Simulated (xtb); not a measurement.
# GFN1-xTB run of C2H3FSSe (SMILES FC(=[Se])CS)

Aim: the vertical singlet–triplet gap of C2H3FSSe at GFN1-xTB, from 2 runs. 

The results are computed with xtb 6.7.1.

16 further runs of the same task are left out: 16 set aside as unsound or not needed.

### 1 Starting point

C2H3FSSe: 8 atoms, total charge 0, spin state singlet. As SMILES, `FC(=[Se])CS`. The shape comes from GFN2-xTB, which is rough for such elements, and wasn't checked as a minimum. This is one conformer, not always the lowest.

Bond lengths: F1–C2 1.333 Å, C2–Se3 1.754 Å, C2–C4 1.477 Å, C4–S5 1.847 Å, C4–H6 1.090 Å, C4–H7 1.088 Å, S5–H8 1.334 Å. Angles: F1–C2–Se3 119.6°, F1–C2–C4 113.6°, Se3–C2–C4 126.7°, C2–C4–S5 108.9°, C2–C4–H6 111.6°, C2–C4–H7 111.7°, S5–C4–H6 104.8°, S5–C4–H7 108.3°, C4–S5–H8 95.6°, H6–C4–H7 111.2°.

### 2 Energy and forces at GFN1-xTB

Input file geom.xyz:

```xyz
8

F     -1.134320    -1.620770    -0.372840
C      0.003760    -0.925890    -0.367400
Se     1.536220    -1.773240    -0.275840
C     -0.195810     0.537420    -0.391370
S     -0.496560     1.127540     1.332810
H     -1.096370     0.811050    -0.940860
H      0.676910     1.055820    -0.782980
H      0.706180     0.788070     1.798480
```

Command:

```
$ xtb geom.xyz --gfn1 --json -c 0 --grad > out.txt
```

The program printed:

```text
* xtb version 6.7.1
[...]
[WARNING] Please study the warnings concerning your input carefully
-1- prog_main_parseArguments: The use of '--gfn1' is discouraged, please use '--gfn 1' next time
########################################################################
[...]
          :  # basis functions                  38          :
[...]
          :  # electrons                        30          :
[...]
          :  Hamiltonian                  GFN1-xTB          :
[...]
          :  net charge                          0          :
          :  unpaired electrons                  0          :
[...]
   *** convergence criteria satisfied after 11 iterations ***
[...]
         ::                     SUMMARY                     ::
         :::::::::::::::::::::::::::::::::::::::::::::::::::::
         :: total energy             -17.984078033202 Eh    ::
         :: gradient norm              0.019587603098 Eh/a0 ::
         :: HOMO-LUMO gap              2.057763279137 eV    ::
         ::.................................................::
         :: SCC energy               -18.076689254535 Eh    ::
         :: -> electrostatic           0.020483093130 Eh    ::
         :: repulsion energy           0.095869305868 Eh    ::
         :: dispersion energy         -0.003258084535 Eh    ::
         :: halogen bond corr.         0.000000000000 Eh    ::
         :: add. restraining           0.000000000000 Eh    ::
         :: total charge               0.000000000000 e     ::
         :::::::::::::::::::::::::::::::::::::::::::::::::::::
[...]
        15        2.0000           -0.3844953             -10.4626 (HOMO)
        16                         -0.3088739              -8.4049 (LUMO)
[...]
     #   Z sym  total        # sym  WBO       # sym  WBO       # sym  WBO
 ---------------------------------------------------------------------------
     1   9 F    1.127 --     2 C    0.977     3 Se   0.109
     2   6 C    3.843 --     3 Se   1.770     4 C    1.060     1 F    0.977
     3  34 Se   1.999 --     2 C    1.770     1 F    0.109
     4   6 C    3.987 --     2 C    1.060     7 H    0.982     6 H    0.970
                             5 S    0.938
     5  16 S    2.031 --     8 H    0.977     4 C    0.938
     6   1 H    1.008 --     4 C    0.970
     7   1 H    1.023 --     4 C    0.982
     8   1 H    0.997 --     5 S    0.977
 ---------------------------------------------------------------------------
[...]
          | TOTAL ENERGY              -17.984078033202 Eh   |
          | GRADIENT NORM               0.019587603098 Eh/α |
          | HOMO-LUMO GAP               2.057763279137 eV   |
           -------------------------------------------------
[...]
```

Standard error:

```text
normal termination of xtb
```

Run time: 0.021 s. Hardware: 1 thread of AMD EPYC 9R45 (Zen 5), shared host.

### 3 The triplet, same level

Input file .CHRG:

```
0
```

Input file .UHF:

```
2
```

Input file start.xyz:

```xyz
8
start
F     -1.134320    -1.620770    -0.372840
C      0.003760    -0.925890    -0.367400
Se     1.536220    -1.773240    -0.275840
C     -0.195810     0.537420    -0.391370
S     -0.496560     1.127540     1.332810
H     -1.096370     0.811050    -0.940860
H      0.676910     1.055820    -0.782980
H      0.706180     0.788070     1.798480
```

Command:

```
$ xtb --gfn 1 --grad --json -- start.xyz > xtb.out 2> xtb.err
```

The program printed:

```text
* xtb version 6.7.1
[...]
          :  # basis functions                  38          :
[...]
          :  # electrons                        30          :
[...]
          :  Hamiltonian                  GFN1-xTB          :
[...]
          :  net charge                          0          :
          :  unpaired electrons                  2          :
[...]
   *** convergence criteria satisfied after 18 iterations ***
[...]
         ::                     SUMMARY                     ::
         :::::::::::::::::::::::::::::::::::::::::::::::::::::
         :: total energy             -17.896457643280 Eh    ::
         :: gradient norm              0.068997175745 Eh/a0 ::
         :: HOMO-LUMO gap              2.971375358200 eV    ::
         ::.................................................::
         :: SCC energy               -17.989068864613 Eh    ::
         :: -> electrostatic           0.019921959413 Eh    ::
         :: repulsion energy           0.095869305868 Eh    ::
         :: dispersion energy         -0.003258084535 Eh    ::
         :: halogen bond corr.         0.000000000000 Eh    ::
         :: add. restraining           0.000000000000 Eh    ::
         :: total charge               0.000000000134 e     ::
         :::::::::::::::::::::::::::::::::::::::::::::::::::::
[...]
        16        1.0000           -0.3015523              -8.2057 (HOMO)
        17                         -0.1923562              -5.2343 (LUMO)
[...]
     #   Z sym  total        # sym  WBO       # sym  WBO       # sym  WBO
 ---------------------------------------------------------------------------
     1   9 F    1.082 --     2 C    0.972
     2   6 C    3.504 --     3 Se   1.386     4 C    1.060     1 F    0.972
     3  34 Se   1.722 --     2 C    1.386     5 S    0.211
     4   6 C    3.983 --     2 C    1.060     7 H    0.985     6 H    0.969
                             5 S    0.911
     5  16 S    2.196 --     8 H    0.978     4 C    0.911     3 Se   0.211
     6   1 H    1.011 --     4 C    0.969
     7   1 H    1.020 --     4 C    0.985
     8   1 H    0.999 --     5 S    0.978
 ---------------------------------------------------------------------------
[...]
          | TOTAL ENERGY              -17.896457643280 Eh   |
          | GRADIENT NORM               0.068997175745 Eh/α |
          | HOMO-LUMO GAP               2.971375358200 eV   |
           -------------------------------------------------
[...]
```

Standard error:

```text
normal termination of xtb
```

Run time: 0.025 s. Hardware: 1 thread of AMD EPYC 9R45 (Zen 5), shared host.

### 4 Outcome

Level: GFN1-xTB.

| quantity | value |
| --- | --- |
| singlet: total energy | -17.98408 Eh |
| singlet: dipole moment | 2.03 D |
| singlet: HOMO energy | -10.46 eV |
| singlet: LUMO energy | -8.40 eV |
| singlet: HOMO–LUMO gap | 2.06 eV |
| singlet: dispersion energy | -8.55 kJ/mol |
| singlet: largest force on an atom | 0.656 eV/Å |
| triplet: total energy | -17.89646 Eh |
| triplet: dipole moment | 2.50 D |
| triplet: HOMO energy (partly filled) | -8.21 eV |
| triplet: LUMO energy | -5.23 eV |
| triplet: dispersion energy | -8.55 kJ/mol |
| triplet: largest force on an atom | 2.566 eV/Å |
| vertical energy of the triplet above the singlet | 2.384 eV |

What this shows: The method runs without spin polarisation, so open shells lack the exchange term that lowers high spin: such gaps come out too high and can have the wrong sign. The largest force (singlet) is 0.66 eV/Å: the shape isn't a stationary point for this species at this level. At this shape the triplet lies 2.38 eV (55 kcal/mol) above the singlet.
